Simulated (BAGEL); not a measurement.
# HF/6-31G(d) (density fitting with qzvpp-jkfit, spherical functions) run of GaHClOF (SMILES [OH][Ga]([F])[Cl])

Aim: the vertical electron affinity of GaHClOF at HF/6-31G* (density fitting with qzvpp-jkfit, spherical functions), from 2 runs. 

The results are computed with BAGEL 1.2.2.

3 further runs of the same task are left out: 1 that didn't finish, 2 set aside as unsound or not needed.

### 1 The system as given

GaHClOF has 5 atoms, charge 0, and is taken as a singlet. As SMILES, `[OH][Ga]([F])[Cl]`. The shape is that of a PBE0-D4/def2-TZVP optimisation. This is one conformer, not always the lowest.

Bond lengths: O1–Ga2 1.761 Å, Ga2–F3 1.733 Å, Ga2–Cl4 2.115 Å, O1–H5 0.961 Å. Angles: O1–Ga2–F3 117.4°, O1–Ga2–Cl4 124.1°, F3–Ga2–Cl4 118.5°, Ga2–O1–H5 113.2°.

### 2 A single-point energy at HF/6-31G(d) (density fitting with qzvpp-jkfit, spherical functions)

File job.json:

```json
{ "bagel": [

{
  "title": "molecule",
  "basis": "6-31gs.json",
  "df_basis": "qzvpp-jkfit",
  "angstrom": true,
  "geometry": [
    { "atom": "O", "xyz": [   -0.411400,   -1.212900,    0.567400 ] },
    { "atom": "Ga", "xyz": [    0.024700,    0.194000,   -0.397200 ] },
    { "atom": "F", "xyz": [   -0.341800,    0.143700,   -2.089800 ] },
    { "atom": "Cl", "xyz": [    0.960300,    1.923100,    0.382300 ] },
    { "atom": "H", "xyz": [   -0.182000,   -1.121400,    1.495800 ] }
  ]
},
{
  "title": "hf"
},
{
  "title": "print",
  "file": "orbitals.molden",
  "orbitals": true
}

]}
```

The basis set 6-31G* is read from a file made from the Basis Set Exchange's data (not shown).

On the command line:

```bash
$ BAGEL_NUM_THREADS=1 BAGEL job.json > job.out
```

Log:

```text
* using 1 threads per process

  ===============================================================
  ===============================================================

  *** Geometry ***

  { "atom" : "O", "xyz" : [     -0.777433,     -2.292049,      1.072231 ] },
  { "atom" : "Ga", "xyz" : [      0.046676,      0.366607,     -0.750599 ] },
  { "atom" : "F", "xyz" : [     -0.645908,      0.271554,     -3.949150 ] },
  { "atom" : "Cl", "xyz" : [      1.814704,      3.634132,      0.722442 ] },
  { "atom" : "H", "xyz" : [     -0.343930,     -2.119139,      2.826652 ] },

  Number of auxiliary basis functions:      566

  Since a DF basis is specified, we compute 2- and 3-index integrals:
    o Being stored without compression. Storage requirement is 0.029 GB

  Number of basis functions:       80
  Number of electrons      :       66

    * METHOD: MOLECULE                             0.36

  *** RHF ***

  === Nuclear Repulsion ===
   365.1829676796

      * DIIS with orbital gradients will be used.

  === RHF iteration (6-31gs.json) ===
      0      -2557.15995133          0.02447822           0.11
      1      -2557.31201511          0.01788235           0.10
      2      -2557.44932497          0.00107405           0.10
      3      -2557.45005300          0.00038685           0.10
      4      -2557.45014297          0.00009283           0.10
      5      -2557.45014864          0.00002616           0.10
      6      -2557.45014941          0.00000955           0.10
      7      -2557.45014956          0.00000263           0.10
      8      -2557.45014956          0.00000152           0.10
      9      -2557.45014956          0.00000040           0.10
     10      -2557.45014957          0.00000016           0.10
     11      -2557.45014957          0.00000007           0.10
     12      -2557.45014957          0.00000002           0.10
     13      -2557.45014957          0.00000001           0.10
     14      -2557.45014957          0.00000000           0.17
    * SCF iteration converged.

    * Permanent dipole moment:
           (   -0.189809,    -0.007252,    -0.920620) a.u.

    * METHOD: HF                                   1.83

    * METHOD: PRINT                                0.02

  ===============================================================
```

It took 2.5 s on 1 thread of AMD EPYC 7B13 (Zen 3), shared host; peak memory 0.14 GiB.

### 3 The doublet anion at the same level

File input.json:

```json
{ "bagel": [

{
  "title": "molecule",
  "basis": "6-31gs.json",
  "df_basis": "qzvpp-jkfit",
  "angstrom": true,
  "geometry": [
    { "atom": "O", "xyz": [      -0.411400,      -1.212900,       0.567400 ] },
    { "atom": "Ga", "xyz": [       0.024700,       0.194000,      -0.397200 ] },
    { "atom": "F", "xyz": [      -0.341800,       0.143700,      -2.089800 ] },
    { "atom": "Cl", "xyz": [       0.960300,       1.923100,       0.382300 ] },
    { "atom": "H", "xyz": [      -0.182000,      -1.121400,       1.495800 ] }
  ]
},

{ "title": "rohf", "charge": -1, "nopen": 1 },

{ "title": "print", "file": "orbitals.molden", "orbitals": true }

]}
```

The basis set 6-31G* is read from a file made from the Basis Set Exchange's data (not shown).

On the command line:

```bash
$ BAGEL_NUM_THREADS=1 BAGEL input.json > input.out
```

Log:

```text
* using 1 threads per process

  ===============================================================
  ===============================================================

  *** Geometry ***

  { "atom" : "O", "xyz" : [     -0.777433,     -2.292049,      1.072231 ] },
  { "atom" : "Ga", "xyz" : [      0.046676,      0.366607,     -0.750599 ] },
  { "atom" : "F", "xyz" : [     -0.645908,      0.271554,     -3.949150 ] },
  { "atom" : "Cl", "xyz" : [      1.814704,      3.634132,      0.722442 ] },
  { "atom" : "H", "xyz" : [     -0.343930,     -2.119139,      2.826652 ] },

  Number of auxiliary basis functions:      566

  Since a DF basis is specified, we compute 2- and 3-index integrals:
    o Being stored without compression. Storage requirement is 0.029 GB

  Number of basis functions:       80
  Number of electrons      :       66

    * METHOD: MOLECULE                             0.35

  *** Open-shell HF ***

  === Nuclear Repulsion ===
   365.1829676796

      * DIIS with orbital gradients will be used.

  === ROHF iteration (6-31gs.json) ===
      0      -2557.07350909          0.04890128           0.21
      1      -2557.24549434          0.03663387           0.21
      2      -2557.32652752          0.02588903           0.21
      3      -2557.40463572          0.00108109           0.20
      4      -2557.40520847          0.00058469           0.20
      5      -2557.40548855          0.00016159           0.20
      6      -2557.40557971          0.00009072           0.21
      7      -2557.40560093          0.00004689           0.31
      8      -2557.40560774          0.00001522           0.20
      9      -2557.40560701          0.00000973           0.20
     10      -2557.40560724          0.00000472           0.19
     11      -2557.40560718          0.00000233           0.19
     12      -2557.40560720          0.00000169           0.20
     13      -2557.40560720          0.00000147           0.22
     14      -2557.40560721          0.00000144           0.20
     15      -2557.40560721          0.00000144           0.19
     16      -2557.40560721          0.00000144           0.19
     17      -2557.40560722          0.00000146           0.19
     18      -2557.40560718          0.00000141           0.19
     19      -2557.40560718          0.00000140           0.19
     20      -2557.40560719          0.00000143           0.19
     21      -2557.40560718          0.00000142           0.19
     22      -2557.40560713          0.00000120           0.19
     23      -2557.40560694          0.00000132           0.19
     24      -2557.40560705          0.00000102           0.19
     25      -2557.40560688          0.00000112           0.20
     26      -2557.40560695          0.00000028           0.19
     27      -2557.40560693          0.00000030           0.19
     28      -2557.40560695          0.00000012           0.20
     29      -2557.40560696          0.00000005           0.20
     30      -2557.40560696          0.00000004           0.19
     31      -2557.40560696          0.00000001           0.19
     32      -2557.40560696          0.00000001           0.19
    * SCF iteration converged.

    * S^2 (ROHF) is 0.7500

    * Permanent dipole moment:
           (   -0.136128,    -0.181675,    -0.452125) a.u.

    * METHOD: ROHF                                 6.89

    * METHOD: PRINT                                0.02

  ===============================================================
```

It took 7.5 s on 1 thread of AMD EPYC 7B13 (Zen 3), shared host; peak memory 0.14 GiB.

### 4 Summary of results

At HF/6-31G* (density fitting with qzvpp-jkfit, spherical functions):

| quantity | value |
| --- | --- |
| singlet GaHClOF: total energy | -2557.45015 Eh |
| singlet GaHClOF: dipole moment | 2.39 D |
| singlet GaHClOF: HOMO energy | -13.17 eV |
| singlet GaHClOF: LUMO energy | 1.48 eV |
| singlet GaHClOF: HOMO–LUMO gap | 14.65 eV |
| doublet anion: total energy | -2557.40561 Eh |
| doublet anion: ⟨S²⟩ | 0.750 |
| vertical electron affinity (to the doublet anion) | -1.212 eV |

The anion lies 1.21 eV (28 kcal/mol) above the neutral: the electron isn't bound at this level, and such a value depends on the basis. Without diffuse functions anions come out too high. Hartree–Fock misses the correlation that binds many anions.
